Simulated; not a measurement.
# BiBrO (PbFCl type type): maximally localised Wannier functions

Aim: build maximally localised Wannier functions for BiBrO (PbFCl type type) from several sets of trial orbitals, and check spreads and centres, and how well the models interpolate the bands. The runs, in order: PBE, anion s p, 4×4×2; PBE, anion s p, 6×6×4; PBE, anion p, 4×4×2; PBE, cation s and anion p, disentangled, 4×4×2; r2SCAN, anion s p, 4×4×2; r2SCAN, anion p, 4×4×2; r2SCAN, cation s and anion p, disentangled, 4×4×2 (level, trial orbitals, Wannier mesh).

Program: an electronic-structure code. Level of theory: plane waves, PAW. These are calculated values, not measurements.

## (1) The starting structure

The structure is tetragonal, space group P4/nmm (No. 129). Conventional cell: a = 3.919 Å, b = 3.919 Å, c = 8.159 Å, α = 90.00°, β = 90.00°, γ = 90.00°. Around O (site symmetry -4m2) lie 4 Bi at 2.32 Å. Bi (site symmetry 4mm) has 4 O at 2.32 Å and 4 Br at 3.18 Å as nearest neighbours. Br (site symmetry 4mm) is surrounded by 4 Bi at 3.18 Å.

Structure file:

```
CELL_PARAMETERS angstrom
3.91934 0.00000 0.00000
0.00000 3.91934 0.00000
0.00000 0.00000 8.15871
ATOMIC_POSITIONS crystal
O 0.50000 0.50000 0.00000
O 0.00000 0.00000 0.00000
Bi 0.50000 0.00000 0.84746
Bi 0.00000 0.50000 0.15254
Br 0.50000 0.00000 0.34243
Br 0.00000 0.50000 0.65757
```

The cell was relaxed beforehand with r2SCAN+rVV10; those runs aren't shown. No run includes spin-orbit coupling, which matters for Bi.

## (2) PBE, anion s p, 4×4×2

The input, input.yaml:

```yaml
crystal:
  lattice:
    - [3.9193396968, 0.0, 0.0]
    - [0.0, 3.9193396968, 0.0]
    - [0.0, 0.0, 8.1587082705]
  atoms:
    - { symbol: O, position: [0.5, 0.5, 0.0] }
    - { symbol: O, position: [0.0, 0.0, 0.0] }
    - { symbol: Bi, position: [0.5, 0.0, 0.8474640805] }
    - { symbol: Bi, position: [0.0, 0.5, 0.1525359195] }
    - { symbol: Br, position: [0.5, 0.0, 0.3424335947] }
    - { symbol: Br, position: [0.0, 0.5, 0.6575664053] }
kpoints:
  mp_grid: { grid: [6, 6, 4] }
  band_path:
    path:
      - [[0.0, 0.0, 0.0], [-5.682125034194e-53, 0.5, 0.0], [0.5, 0.5, 0.0], [0.0, 0.0, 0.0], [0.0, 0.0, 0.5], [-5.682125034194e-53, 0.5, 0.5], [0.5, 0.5, 0.5], [0.0, 0.0, 0.5]]
      - [[-5.682125034194e-53, 0.5, 0.0], [-5.682125034194e-53, 0.5, 0.5]]
      - [[0.5, 0.5, 0.0], [0.5, 0.5, 0.5]]
    npoints: 10
hamiltonian:
  xc: pbe
scf:
  occupations: { method: fixed }
  n_extra_bands: 6
output:
  forces: false
  stress: false
  eigenvalues: true
  wannier:
    kmesh: [4, 4, 2]
    projections:
      - { species: O, l: s, shell: 2 }
      - { species: O, l: p, shell: 2 }
      - { species: Br, l: s, shell: 4 }
      - { species: Br, l: p, shell: 4 }
    minimise: true
    write_hr: true
    conv_tol: 1.0e-08
    max_iter: 3000
```

Started as:

```sh
$ dft run input.yaml --threads 4 --pin off --max-ram 5529MiB --backend cpu --events-out ev --progress --plain --runs-dir out
```

The program printed:

```text
Warning: RAYON_NUM_THREADS=4 ignored (pool sized by the plan → 4); use --threads N
scf.n_extra_bands = 6 over 28 filled bands (N_el = 56.0): the run solves 34 bands
Engine: dft, aarch64-unknown-linux-gnu
Pseudopotentials: kind: paw
Pseudopotential: O, paw, valence charge 6, recommended cutoff 420 eV (normal), O.paw
Pseudopotential: Bi, paw, valence charge 15, recommended cutoff 420 eV (normal), Bi.paw
Pseudopotential: Br, paw, valence charge 7, recommended cutoff 420 eV (normal), Br.paw
Functional definition: PBE
  parameter kappa = 0.804
  parameter beta = 0.06672455060314922
  exchange = pbe_x(kappa = kappa, mu = beta*pi^2/3)
  correlation = pbe_c(beta = beta)
Crystal: 6 atoms, lattice volume = 125.328 Å³
Basis set: ecut = 420 eV, 2443 PW (Γ)
Bands: 34, of which v1, the nominal top of the filled ones, is band 28 counted from 1 (27 counted from 0)
Symmetry: 16 space group operations
Space group: P4/nmm (ITA 129), of the structure as read, at distance tolerance 5.0e-5 Å
k-points: 30 of 144
Non-local potential: O, projectors of the file, l = 0: 2, l = 1: 2, l = 2: 1
Non-local potential: Bi, projectors of the file, l = 0: 2, l = 1: 2, l = 2: 2, l = 3: 2
Non-local potential: Br, projectors of the file, l = 0: 2, l = 1: 2, l = 2: 2
PAW form: soft (Blöchl's): semilocal exchange-correlation on the pseudo side does not see the compensation charge
PAW one-centre angular grid: O, 110 points (default); XC on 64 Gauss nodes
PAW one-centre angular grid: Bi, 590 points (default); XC on 64 Gauss nodes
PAW one-centre angular grid: Br, 110 points (default); XC on 64 Gauss nodes
Initial density: superposition of atomic densities (neutral atoms: chi_scale 0, normalization atom), corrected by the library's trained network
Initial wavefunctions: pseudopotential atomic-orbital guess
Functional: x = pbe(κ = 0.804, μ = 0.2195149727645171), c = pbe(β = 0.06672455060314922)
SCF iter   1: F=—  HF=-31496.027745 eV  |F-HF|=—  |Δ(HF+E_count)|=         —  Δρ=1.49e-3  dr2=3.42e-3  ethr=1.77e-3  ⟨swp⟩=5.3  Hψ=3944  notcnv=0  defer=115
preconditioner: auto → Resta (q_TF=auto, 2.386 Å⁻¹)  ε∞=3.3  [insulator: Δε(μ)=2.220 eV  Ē_g=16.476 eV  n_scr=30 (ndim 8)  ℏωp=24.8 eV  f_vac=0.004  ε∞_Penn≈3.3]
SCF iter   2: F=—  HF=-31496.027278 eV  |F-HF|=—  |Δ(HF+E_count)|=   4.67e-4  Δρ=9.20e-4  dr2=5.35e-4  ethr=6.12e-6  ⟨swp⟩=3.2  Hψ=2513  notcnv=0  defer=120
SCF iter   3: F=—  HF=-31496.027562 eV  |F-HF|=—  |Δ(HF+E_count)|=   2.84e-4  Δρ=4.39e-4  dr2=1.38e-4  ethr=9.55e-7  ⟨swp⟩=2.2  Hψ=1538  notcnv=0  defer=120
SCF iter   4: F=—  HF=-31496.027769 eV  |F-HF|=—  |Δ(HF+E_count)|=   2.06e-4  Δρ=2.13e-4  dr2=2.87e-5  ethr=2.46e-7  ⟨swp⟩=2.0  Hψ=1338  notcnv=0  defer=104
SCF iter   5: F=—  HF=-31496.027856 eV  |F-HF|=—  |Δ(HF+E_count)|=   8.78e-5  Δρ=6.02e-5  dr2=2.26e-6  ethr=5.13e-8  ⟨swp⟩=2.0  Hψ=1412  notcnv=0  defer=85
SCF iter   6: F=—  HF=-31496.027862 eV  |F-HF|=—  |Δ(HF+E_count)|=   5.21e-6  Δρ=9.56e-6  dr2=1.07e-7  ethr=4.04e-9  ⟨swp⟩=3.0  Hψ=1978  notcnv=0  defer=86
SCF iter   7: F=-31496.027862 eV  HF=-31496.027862 eV  |F-HF|=6.33e-9  |Δ(HF+E_count)|=   1.19e-7  Δρ=1.80e-6  dr2=4.41e-9  ethr=1.79e-10  ⟨swp⟩=9.4  Hψ=3709  notcnv=0
SCF 1 converged in 7 iterations: F = -31496.027862 eV  dr2 = 4.41e-9
NSCF: frozen V_eff on 93 k-points
NSCF: frozen V_eff on 15 k-points
the Wannier pass solved 15 of the 32 points of its mesh, and has the states at the others by symmetry: states obtained by the crystal's operations at points that were solved too leave a residual of 1.88e-13 eV (read by the count's bands and the next), within 1.67e-5 eV
SCF converged after 7 iterations
Free energy (F): -31496.027862 eV
Harris-Foulkes:  -31496.027862 eV  (|F-HF|=6.33e-9)
Internal energy: -31496.027862 eV  (E = F + TS)
E sigma→0 (E₀):  -31496.027862 eV
Fermi energy:    7.388696 eV
--- Per-component energies (eV) ---
  E_band       = -232.351375
  E_kinetic    = 1220.380893
  E_local      = -5568.992255  (includes V_loc(G=0)·N_el)
  E_nonlocal   = 1365.800972
  E_hartree    = 2052.717292
  E_xc         = -982.041551
  E_vxc        = -687.303437  (∫ρ·V_xc dr)
  E_paw        = -26135.530496  (= ΣΔE_a)
  E_vpaw       = -667.676875  (= ΣTr[D̂ρ^β])
  E_aug_tail   = 0.004037  (compensation charges beyond the density's cutoff)
  E_ewald      = -3448.366753
  E_smearing   = -0.000000  (= −TS)
  E_closure    = -0.000000  (closes the sum)
  Σ components = -31496.027862   (vs F -31496.027862, Δ=0.00e0)
--- Band table (eV; the first three rows and the last of 30) ---
  k-point 0: bands = ["-14.8000", "-14.6055", "-14.6055", "-14.5973", "-14.5921", "-14.5647", "-14.5439", "-14.5353", "-14.5353", "-14.5155", "-11.2139", "-8.7290", "-6.1918", "-6.0349", "-2.0803", "0.1790", "2.7103", "2.7103", "5.4955", "5.6418", "5.6418", "5.7733", "6.3471", "6.4238", "6.4238", "6.6092", "6.6092", "6.7473", "9.8079", "10.6929", "12.4333", "12.4333", "14.0914", "14.0914"]
  k-point 1: bands = ["-14.8000", "-14.6055", "-14.6055", "-14.5973", "-14.5921", "-14.5647", "-14.5439", "-14.5353", "-14.5353", "-14.5155", "-11.2134", "-8.7290", "-6.2957", "-5.9208", "-2.0881", "0.1622", "2.7145", "2.7145", "5.4950", "5.6168", "5.6168", "5.6386", "6.2838", "6.2838", "6.4295", "6.7936", "6.7936", "7.0019", "9.6935", "10.3700", "12.3533", "12.3533", "14.1315", "14.1315"]
  k-point 2: bands = ["-14.8000", "-14.6054", "-14.6054", "-14.5973", "-14.5921", "-14.5646", "-14.5439", "-14.5354", "-14.5354", "-14.5155", "-11.2129", "-8.7290", "-6.3568", "-5.8494", "-2.0960", "0.1455", "2.7189", "2.7189", "5.4949", "5.5401", "5.5907", "5.5907", "6.2151", "6.2151", "6.5096", "6.9084", "6.9084", "7.2484", "9.6172", "10.0051", "12.2764", "12.2764", "14.1679", "14.1679"]
  k-point 29: bands = ["-14.7877", "-14.7877", "-14.5788", "-14.5788", "-14.5378", "-14.5378", "-14.5328", "-14.5328", "-14.5216", "-14.5216", "-9.5212", "-9.5212", "-5.5591", "-5.5591", "-2.6175", "-2.6175", "2.8339", "2.8339", "4.2833", "4.2833", "5.0655", "5.0655", "5.5941", "5.5941", "6.3450", "6.3450", "6.4324", "6.4324", "11.4743", "11.4743", "12.7764", "12.7764", "13.2089", "13.2089"]
Wannier search: line search 1 of at most 3000: gauge-dependent spread (as the search counts it) 6.1841882 Å², largest recent change 3.5e-1 Å² and fall left 2.5e-3 Å² against conv_tol 1.0e-8 Å², 0 stops escaped
WARN: <dir> 64 periodic images of 64 elements of H(R) lie 4.88e-4 to 1.95e-3 Å beyond their element's nearest image, near the 9.77e-4 Å window within which an element is shared among its images; whether they share it moves the interpolated H(k) by 1.5e-2 eV (Frobenius norm, root mean square over the Brillouin zone); at the model's own mesh points H(k) does not change
```

Wall time 11 s (4 threads of Arm Neoverse N1, shared host); peak memory 0.53 GiB.

wannier.win names the bands that the functions span: 11-14, 17-28 (counted from 1; 28 are filled).

The head of wannier.spreads.toml:

```toml
omega_i_ang2 = 24.049405729474984
omega_d_ang2 = 0.03386625737384147
omega_od_ang2 = 2.8676651035755
omega_total_ang2 = 26.950937090424326
least_projectability = 0.48010845044947714
b_vectors_match_mmn = true
n_iter = 39
converged = true
rejected_fitted_steps = 1
```

The functions (centres in Å, on-site energies from the top of the filled bands):

| n | x | y | z | spread (Å²) | on-site (eV) | nearest atoms | distance (Å) |
| --- | --- | --- | --- | --- | --- | --- | --- |
| 1 | 1.551 | 1.960 | 0.311 | 1.659 | -6.320 | O1 | 0.51 |
| 2 | -0.409 | 0.000 | -0.311 | 1.659 | -6.320 | O2 | 0.51 |
| 3 | 1.960 | 2.368 | -0.311 | 1.658 | -6.321 | O1 | 0.51 |
| 4 | 2.368 | 1.960 | 0.311 | 1.658 | -6.320 | O1 | 0.51 |
| 5 | 1.960 | 1.551 | -0.311 | 1.659 | -6.319 | O1 | 0.51 |
| 6 | 0.000 | -0.409 | 0.311 | 1.659 | -6.319 | O2 | 0.51 |
| 7 | 0.409 | 0.000 | -0.311 | 1.658 | -6.320 | O2 | 0.51 |
| 8 | 0.000 | 0.409 | 0.311 | 1.658 | -6.321 | O2 | 0.51 |
| 9 | 1.960 | 0.003 | 3.224 | 1.650 | -5.104 | Br5 | 0.43 |
| 10 | 0.001 | 1.963 | 4.935 | 1.650 | -5.104 | Br6 | 0.43 |
| 11 | 1.526 | 0.203 | 2.496 | 1.727 | -4.186 | Br5 | 0.56 |
| 12 | 2.360 | 0.263 | 2.493 | 1.720 | -4.224 | Br5 | 0.57 |
| 13 | 1.991 | -0.477 | 2.506 | 1.745 | -4.085 | Br5 | 0.56 |
| 14 | 0.390 | 2.238 | 5.667 | 1.719 | -4.232 | Br6 | 0.57 |
| 15 | -0.441 | 2.146 | 5.661 | 1.729 | -4.174 | Br6 | 0.56 |
| 16 | 0.048 | 1.484 | 5.653 | 1.744 | -4.090 | Br6 | 0.56 |

The largest hoppings ⟨m, 0|H|n, R⟩, one of each Hermitian pair (signs follow the phases of the functions):

| m | n | R | distance (Å) | t (eV) |
| --- | --- | --- | --- | --- |
| 7 | 8 | 0 0 0 | 0.85 | -3.645 |
| 3 | 4 | 0 0 0 | 0.85 | 3.645 |
| 1 | 3 | 0 0 0 | 0.85 | 3.644 |
| 2 | 8 | 0 0 0 | 0.85 | -3.644 |
| 6 | 7 | 0 0 0 | 0.85 | -3.643 |
| 4 | 5 | 0 0 0 | 0.85 | 3.643 |
| 1 | 5 | 0 0 0 | 0.85 | 3.643 |
| 2 | 6 | 0 0 0 | 0.85 | -3.643 |
| 1 | 4 | 0 0 0 | 0.82 | -3.613 |
| 2 | 7 | 0 0 0 | 0.82 | -3.613 |
| 6 | 8 | 0 0 0 | 0.82 | -3.613 |
| 3 | 5 | 0 0 0 | 0.82 | -3.613 |
| 10 | 14 | 0 0 0 | 0.87 | -3.239 |
| 9 | 12 | 0 0 0 | 0.87 | -3.234 |

Interpolated bands at the corners of the path, eV from the top of the filled bands (the lowest 8 left out):

| point | e9 | e10 | e11 | e12 | e13 | e14 | e15 | e16 |
| --- | --- | --- | --- | --- | --- | --- | --- | --- |
| Γ | -1.81 | -1.68 | -1.10 | -1.03 | -1.03 | -0.84 | -0.84 | -0.70 |
| X | -2.83 | -2.83 | -1.04 | -1.04 | -0.57 | -0.57 | -0.15 | -0.15 |
| M | -2.99 | -2.99 | -1.18 | -1.18 | -1.02 | -1.02 | -0.80 | -0.80 |
| Γ | -1.81 | -1.68 | -1.10 | -1.03 | -1.03 | -0.84 | -0.84 | -0.70 |
| Z | -1.86 | -1.86 | -1.23 | -1.23 | -0.94 | -0.54 | -0.54 | -0.20 |
| R | -3.19 | -3.19 | -0.88 | -0.88 | -0.58 | -0.58 | -0.12 | -0.12 |
| A | -2.38 | -2.38 | -1.86 | -1.86 | -1.10 | -1.10 | -1.02 | -1.02 |
| Z | -1.86 | -1.86 | -1.23 | -1.23 | -0.94 | -0.54 | -0.54 | -0.20 |
| X | -2.83 | -2.83 | -1.04 | -1.04 | -0.57 | -0.57 | -0.15 | -0.15 |
| R | -3.19 | -3.19 | -0.88 | -0.88 | -0.58 | -0.58 | -0.12 | -0.12 |
| M | -2.99 | -2.99 | -1.18 | -1.18 | -1.02 | -1.02 | -0.80 | -0.80 |
| A | -2.38 | -2.38 | -1.86 | -1.86 | -1.10 | -1.10 | -1.02 | -1.02 |

Along the path each interpolated band stays within 0.00, 0.00, 0.00, 0.00, 0.01, 0.03, 0.03, 0.06, 0.09, 0.06, 0.04, 0.04 and so on, 0.06 at most for the rest, eV of the nearest computed level, from the lowest band up.

## (3) PBE, anion s p, 6×6×4

Changes to input.yaml since step 2:

```diff
@@ -30,3 +30,3 @@
   wannier:
-    kmesh: [4, 4, 2]
+    kmesh: [6, 6, 4]
     projections:
@@ -40 +40,5 @@
     max_iter: 3000
+  write_density: true
+  write_potential: true
+  elf: true
+  volumetric_format: npy
```

Started as:

```sh
$ dft run input.yaml --threads 4 --pin off --max-ram 5529MiB --backend cpu --events-out ev --progress --plain --runs-dir out
```

The program printed, cut to the lines that bear on the results:

```text
Warning: RAYON_NUM_THREADS=4 ignored (pool sized by the plan → 4); use --threads N
scf.n_extra_bands = 6 over 28 filled bands (N_el = 56.0): the run solves 34 bands
[...]
[... 5 set-up lines as earlier in the session ...]
[...]
Crystal: 6 atoms, lattice volume = 125.328 Å³
Basis set: ecut = 420 eV, 2443 PW (Γ)
[...]
SCF converged after 7 iterations
Free energy (F): -31496.027862 eV
[...]
E sigma→0 (E₀):  -31496.027862 eV
Fermi energy:    7.388696 eV
[...]
--- Band table (eV; the first three rows and the last of 30) ---
[...]
Wannier search: line search 1 of at most 3000: gauge-dependent spread (as the search counts it) 6.4296530 Å², largest recent change 4.3e-1 Å² and fall left 1.3e-3 Å² against conv_tol 1.0e-8 Å², 0 stops escaped
WARN: <dir> 136 periodic images of 136 elements of H(R) lie 4.88e-4 to 1.95e-3 Å beyond their element's nearest image, near the 9.77e-4 Å window within which an element is shared among its images; whether they share it moves the interpolated H(k) by 1.6e-3 eV (Frobenius norm, root mean [...]
```

Run time: 16 s. Hardware: 4 threads of Arm Neoverse N1, shared host; peak memory 0.59 GiB.

wannier.win names the bands that the functions span: 11-14, 17-28 (counted from 1; 28 are filled).

The head of wannier.spreads.toml:

```toml
omega_i_ang2 = 25.77553569584063
omega_d_ang2 = 0.0363722933260483
omega_od_ang2 = 2.7814927418878685
omega_total_ang2 = 28.593400731054547
least_projectability = 0.48010845048812717
b_vectors_match_mmn = true
n_iter = 53
converged = true
rejected_fitted_steps = 1
```

The functions (centres in Å, on-site energies from the top of the filled bands):

| n | x | y | z | spread (Å²) | on-site (eV) | nearest atoms | distance (Å) |
| --- | --- | --- | --- | --- | --- | --- | --- |
| 1 | 2.376 | 1.960 | 0.314 | 1.757 | -6.321 | O1 | 0.52 |
| 2 | 0.000 | 0.417 | 0.314 | 1.757 | -6.320 | O2 | 0.52 |
| 3 | 1.960 | 1.543 | -0.314 | 1.757 | -6.320 | O1 | 0.52 |
| 4 | 1.543 | 1.960 | 0.314 | 1.757 | -6.319 | O1 | 0.52 |
| 5 | 1.960 | 2.376 | -0.314 | 1.757 | -6.320 | O1 | 0.52 |
| 6 | 0.416 | 0.000 | -0.314 | 1.757 | -6.321 | O2 | 0.52 |
| 7 | -0.417 | 0.000 | -0.314 | 1.757 | -6.319 | O2 | 0.52 |
| 8 | 0.000 | -0.417 | 0.314 | 1.757 | -6.320 | O2 | 0.52 |
| 9 | 1.961 | 0.000 | 3.213 | 1.735 | -5.228 | Br5 | 0.42 |
| 10 | 0.001 | 1.959 | 4.946 | 1.735 | -5.228 | Br6 | 0.42 |
| 11 | 2.221 | -0.393 | 2.490 | 1.839 | -4.154 | Br5 | 0.56 |
| 12 | 1.489 | -0.032 | 2.496 | 1.852 | -4.084 | Br5 | 0.56 |
| 13 | 2.164 | 0.426 | 2.492 | 1.842 | -4.135 | Br5 | 0.56 |
| 14 | 0.201 | 2.387 | 5.667 | 1.843 | -4.134 | Br6 | 0.56 |
| 15 | -0.470 | 1.925 | 5.663 | 1.852 | -4.085 | Br6 | 0.56 |
| 16 | 0.265 | 1.569 | 5.669 | 1.838 | -4.155 | Br6 | 0.56 |

Along the path each interpolated band stays within 0.00, 0.00, 0.00, 0.00, 0.00, 0.00, 0.01, 0.01, 0.02, 0.02, 0.01, 0.00 and so on, 0.01 at most for the rest, eV of the nearest computed level, from the lowest band up.

(Continued in part 2 of 3.)
